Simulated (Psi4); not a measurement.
# doublet CH2FI+ at 3 levels

Aim: a comparison of 3 runs (U-wB97X-V/def2-SVP, UHSE06/def2-SVP, UTPSSh/def2-SVP) of doublet CH2FI+. 

Program for the calculation: Psi4 1.11.

2 further runs of the same task are left out: 2 set aside as unsound or not needed.

### 1 The system as given

The species is CH2FI+ (5 atoms), meant as a doublet with charge +1. As SMILES of the parent species, `FCI`. Geometry: relaxed at PBE0-D4/def2-TZVP. That shape belongs to the parent species and isn't relaxed for this state.

Bond lengths: F1–C2 1.353 Å, C2–I3 2.142 Å, C2–H4 1.088 Å, C2–H5 1.088 Å. Angles: F1–C2–I3 111.0°, F1–C2–H4 109.9°, F1–C2–H5 109.9°, I3–C2–H4 106.6°, I3–C2–H5 106.6°, H4–C2–H5 112.7°.

### 2 The energy at U-wB97X-V/def2-SVP (core potential) (run 1)

Contents of input.in:

```
memory 1.6 GB

molecule mol {
  1 2
  F
  C 1 r2
  I 2 r3 1 a3
  H 2 r4 1 a4 3 d4
  H 2 r5 4 a5 1 d5

  r2 = 1.353176
  r3 = 2.142191
  a3 = 111.04382
  r4 = 1.087988
  a4 = 109.94514
  d4 = 117.67977
  r5 = 1.087992
  a5 = 112.70252
  d5 = -123.03255
  symmetry c1
  no_reorient
  no_com
}

set basis def2-SVP
set reference uks
set puream true
set e_convergence 1e-09
set d_convergence 1e-08
set scf_type pk
set dft_radial_points 99
set dft_spherical_points 590
set maxiter 100

e, wfn = energy('wb97x-v', return_wfn=True)
```

On the command line:

```console
$ psi4 input.in input.out -n 1
```

input.out:

```text
[...]
    !!!  WARNING: ECP capability is in beta. Please check occupations closely.  !!!
[...]
  Running in c1 symmetry.
[...]
  Nuclear repulsion =  119.814510045695656
[...]
  Multiplicity = 2
[...]
  Nalpha       = 21
  Nbeta        = 20
[...]
    Number of basis functions: 64
[...]
   @UKS iter   1:  -436.24842374650456   -3.06334e+00   4.66329e-03 ADIIS/DIIS
[...]
   @UKS iter  19:  -436.29557887561202   -4.26326e-12   5.91414e-09 DIIS
[...]
   @S^2 Observed:                7.524196730E-01
[...]
    Orbital Energies [Eh]
    ---------------------
    Alpha Occupied:
       1A    -24.986216     2A    -10.647809     3A     -7.267803
       4A     -5.302806     5A     -5.293556     6A     -5.278677
       7A     -2.357804     8A     -2.356613     9A     -2.344191
      10A     -2.337224    11A     -2.334931    12A     -1.546623
      13A     -1.164299    14A     -1.028035    15A     -0.861557
      16A     -0.846779    17A     -0.812263    18A     -0.708068
      19A     -0.675576    20A     -0.669808    21A     -0.646922
    Alpha Virtual:
      22A     -0.200858    23A     -0.039153    24A     -0.011630
      25A      0.006422    26A      0.121898    27A      0.157646
[...]
  @UKS Final Energy:  -436.29557887561202
   => Energetics <=
    Nuclear Repulsion Energy =            119.8145100456956555
    One-Electron Energy =                -936.5063188862854986
    Two-Electron Energy =                 407.2761338777661990
    DFT Exchange-Correlation Energy =     -27.0419934177984764
    Empirical Dispersion Energy =           0.0000000000000000
    VV10 Nonlocal Energy =                  0.1620895050100859
    Total Energy =                       -436.2955788756120228
[...]
 Multipole Moments:
 ------------------------------------------------------------------------------------
     Multipole            Electronic (a.u.)      Nuclear  (a.u.)        Total (a.u.)
 ------------------------------------------------------------------------------------
 L = 1.  Multiply by 2.5417464519 to convert [e a0] to [Debye]
 Dipole X            :          0.0000275           -0.0000304           -0.0000030
 Dipole Y            :        -32.2531468           32.7901737            0.5370269
 Dipole Z            :         21.9898263          -21.3315063            0.6583200
 Magnitude           :                                                    0.8495782
[...]
```

Wall time 47 s (1 thread of AMD EPYC 9R45 (Zen 5), shared host); peak memory 0.72 GiB.

### 3 The energy at UHSE06/def2-SVP (core potential) (run 2)

Contents of job.in:

```
memory 1.6 GB

molecule {
  1 2
  F
  C 1 R2
  I 2 R3 1 A3
  H 2 R4 1 A4 3 D4
  H 2 R5 4 A5 1 D5

  R2 = 1.353176
  R3 = 2.142191
  A3 = 111.04382
  R4 = 1.087988
  A4 = 109.94514
  D4 = 117.67977
  R5 = 1.087992
  A5 = 112.70252
  D5 = -123.03255
  symmetry c1
}

set {
  basis                def2-SVP
  reference            uks
  puream               true
  e_convergence        1e-09
  d_convergence        1e-08
  scf_type             pk
  dft_radial_points    99
  dft_spherical_points 590
  maxiter              100
}

e, wfn = energy('hse06', return_wfn=True)
oeprop(wfn, 'MULLIKEN_CHARGES', 'MAYER_INDICES', 'LOWDIN_CHARGES')
```

On the command line:

```console
$ psi4 job.in job.out -n 1
```

job.out:

```text
[...]
    !!!  WARNING: ECP capability is in beta. Please check occupations closely.  !!!
[...]
  Running in c1 symmetry.
[...]
  Nuclear repulsion =  119.814510045695656
[...]
  Multiplicity = 2
[...]
  Nalpha       = 21
  Nbeta        = 20
[...]
    Number of basis functions: 64
[...]
   @UKS iter   1:  -436.17602667452292   -2.57331e+00   5.24255e-03 ADIIS/DIIS
[...]
   @UKS iter  19:  -436.23084709527740   -5.37625e-10   4.79625e-09 DIIS
[...]
   @S^2 Observed:                7.526458856E-01
[...]
  @UKS Final Energy:  -436.23084709527740
   => Energetics <=
    Nuclear Repulsion Energy =            119.8145100456956555
    One-Electron Energy =                -936.5148190340254359
    Two-Electron Energy =                 410.3238344822919998
    DFT Exchange-Correlation Energy =     -29.8543725892396417
    Empirical Dispersion Energy =           0.0000000000000000
    VV10 Nonlocal Energy =                  0.0000000000000000
    Total Energy =                       -436.2308470952773973
[...]
 Multipole Moments:
 ------------------------------------------------------------------------------------
     Multipole            Electronic (a.u.)      Nuclear  (a.u.)        Total (a.u.)
 ------------------------------------------------------------------------------------
 L = 1.  Multiply by 2.5417464519 to convert [e a0] to [Debye]
 Dipole X            :          0.0000284           -0.0000304           -0.0000020
 Dipole Y            :        -32.2797811           32.7901737            0.5103926
 Dipole Z            :         21.9758126          -21.3315063            0.6443063
 Magnitude           :                                                    0.8219679
[...]
  Mulliken Charges: (a.u.)
   Center  Symbol    Alpha    Beta     Spin     Total
       1     F     4.59150  4.57506  0.01645 -0.16656
       2     C     2.94674  2.97847 -0.03173  0.07479
       3     I    12.63074 11.61724  1.01350  0.75203
       4     H     0.41551  0.41462  0.00089  0.16987
       5     H     0.41551  0.41462  0.00089  0.16987
   Total alpha = 21.00000, Total beta = 20.00000, Total charge =  1.00000
  Lowdin Charges: (a.u.)
   Center  Symbol    Alpha    Beta     Spin     Total
       1     F     4.53091  4.51345  0.01746 -0.04436
[...]
```

Run time: 24 s. Hardware: 1 thread of AMD EPYC 9R45 (Zen 5), shared host; peak memory 0.72 GiB.

### 4 Energy and forces at UTPSSh/def2-SVP (core potential) (run 3)

Contents of input.in:

```
memory 1600 mb

molecule {
  1 2
  F      1.196300     0.710900    -0.175500
  C      0.160600    -0.114100     0.103400
  I     -1.632300     0.547900    -0.864200
  H      0.368100    -1.112000    -0.277200
  H     -0.042700    -0.106200     1.172200
  symmetry c1
}

set globals {
  reference            uks
  puream               true
  e_convergence        1e-09
  d_convergence        1e-08
  scf_type             pk
  dft_radial_points    99
  dft_spherical_points 590
  maxiter              100
}

result, w = gradient("tpssh/def2-SVP", return_wfn=True)
oeprop(w, "DIPOLE", "MULLIKEN_CHARGES", "QUADRUPOLE", title="TPSSH")
print_variables()
```

On the command line:

```console
$ psi4 -i input.in -o input.out -n 1
```

input.out:

```text
[...]
    !!!  WARNING: ECP capability is in beta. Please check occupations closely.  !!!
[...]
  Running in c1 symmetry.
[...]
  Nuclear repulsion =  119.814502107405204
[...]
  Multiplicity = 2
[...]
  Nalpha       = 21
  Nbeta        = 20
[...]
    Number of basis functions: 64
[...]
   @UKS iter   1:  -436.20017965246842   -2.51053e+00   5.55996e-03 DIIS/ADIIS
[...]
   @UKS iter  17:  -436.27005489221034    0.00000e+00   6.26231e-09 DIIS
[...]
   @S^2 Observed:                7.526170817E-01
[...]
  @UKS Final Energy:  -436.27005489221034
   => Energetics <=
    Nuclear Repulsion Energy =            119.8145021074052039
    One-Electron Energy =                -936.5924706413051126
    Two-Electron Energy =                 415.2775661966277312
    DFT Exchange-Correlation Energy =     -34.7696525549381903
    Empirical Dispersion Energy =           0.0000000000000000
    VV10 Nonlocal Energy =                  0.0000000000000000
    Total Energy =                       -436.2700548922103394
[...]
  -Total Gradient:
     Atom            X                  Y                   Z
    ------   -----------------  -----------------  -----------------
       1        0.017622954572     0.011203433821    -0.002774033811
       2       -0.040291718725    -0.021802285588     0.003699826169
       3        0.011184936462    -0.002573602104     0.004955670029
       4        0.003408554584     0.012335406630     0.005325408623
       5        0.008101958954     0.000858533748    -0.011214218293
[...]
 Multipole Moments:
 ------------------------------------------------------------------------------------
     Multipole            Electronic (a.u.)      Nuclear  (a.u.)        Total (a.u.)
 ------------------------------------------------------------------------------------
 L = 1.  Multiply by 2.5417464519 to convert [e a0] to [Debye]
 Dipole X            :        -36.1404664           36.0756482           -0.0648182
 Dipole Y            :          4.8326433           -5.5434283           -0.7107850
 Dipole Z            :        -13.5980632           14.0729227            0.4748595
 Magnitude           :                                                    0.8572679
 L = 2.  Multiply by 1.3450342976 to convert [e a0^2] to [Debye ang]
 Quadrupole XX       :       -268.9070452          245.6073747          -23.2996705
 Quadrupole XY       :         11.3584150          -14.6352637           -3.2768487
[...]
```

Run time: 34 s. Hardware: 1 thread of AMD EPYC 9R45 (Zen 5), shared host; peak memory 0.82 GiB.

### 5 The series

| run | level | task | energy (Eh) | HOMO energy (eV) | LUMO energy (eV) | ⟨S²⟩ | wall time |
| --- | --- | --- | --- | --- | --- | --- | --- |
| 1 | U-wB97X-V/def2-SVP (core potential) | energy | -436.295579 | -17.29 | -10.34 | 0.752 | 47 s |
| 2 | UHSE06/def2-SVP (core potential) | energy | -436.230847 | -14.27 | -13.12 | 0.753 | 24 s |
| 3 | UTPSSh/def2-SVP (core potential) | gradient | -436.270055 | -14.19 | -12.98 | 0.753 | 34 s |

### 6 Results

```
                                 quantity          value
                      run 3: total energy  -436.27005 Eh
run 3: HOMO energy (highest over α and β)      -14.19 eV
 run 3: LUMO energy (lowest over α and β)      -12.98 eV
                              run 3: ⟨S²⟩          0.753
          run 3: largest force on an atom     2.363 eV/Å
```

**Reading.** Totals of different functionals can't be ranked against each other. All runs together took 1.8 min, the longest 47 s.
